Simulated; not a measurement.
# Ti2Ag: the cost of one run

Method: DFT PBE, scalar-relativistic, plane waves, PAW.

1 further run of the same task is left out (it didn't finish).

**1. The system as given**

The structure is hexagonal, space group P6/mmm (No. 191). The conventional cell has a = 3.886 Å, b = 3.886 Å, c = 3.887 Å, α = 90.00°, β = 90.00°, γ = 120.00°. Ti (site symmetry -6m2) has 3 Ti at 2.24 Å as nearest neighbours. Ag (site symmetry 6/mmm) has 12 Ti at 2.97 Å as nearest neighbours.

Structure file:

```cif
data_structure
_symmetry_space_group_name_H-M 'P 1'
_symmetry_Int_Tables_number 1
_cell_length_a 3.8856
_cell_length_b 3.8856
_cell_length_c 3.8865
_cell_angle_alpha 90.000
_cell_angle_beta 90.000
_cell_angle_gamma 120.000
_cell_volume 50.82
loop_
_atom_site_label
_atom_site_type_symbol
_atom_site_fract_x
_atom_site_fract_y
_atom_site_fract_z
_atom_site_occupancy
Ti1 Ti 0.33333 0.66667 0.50000 1
Ti2 Ti 0.66667 0.33333 0.50000 1
Ag1 Ag 0.00000 0.00000 0.00000 1
```

The cell is invented: species swapped into a database cell of NdGa2 (P6/mmm, No. 191), with Ag on the Nd sites and Ti on the Ga sites. The dimensions are guesses.

**2. A first look at the guess**

input.yaml

```yaml
crystal:
  lattice:
    - [3.88560701, 0.0, 0.0]
    - [-1.94280351, 3.36503438, 0.0]
    - [0.0, 0.0, 3.88651288]
  atoms:
    - { symbol: Ti, position: [0.33333333, 0.66666667, 0.5] }
    - { symbol: Ti, position: [0.66666667, 0.33333333, 0.5] }
    - { symbol: Ag, position: [0.0, 0.0, 0.0] }
basis:
  ecutwfc: 420
kpoints:
  mp_grid: { grid: [6, 6, 4] }
hamiltonian:
  xc: pbe
scf:
  occupations: { method: gaussian, width: 0.1 }
  lower_state_search: "off"
output:
  forces: true
  stress: true
  eigenvalues: true
```

Started as:

```console
$ dft run input.yaml --threads 1 --pin off --max-ram 2560MiB --backend cpu --events-out ev --progress --plain --runs-dir out
```

Q: Estimate wall time and peak memory on 1 thread of Arm Neoverse V2, shared host.

About 1.3 s, with a peak of 0.32 GiB.
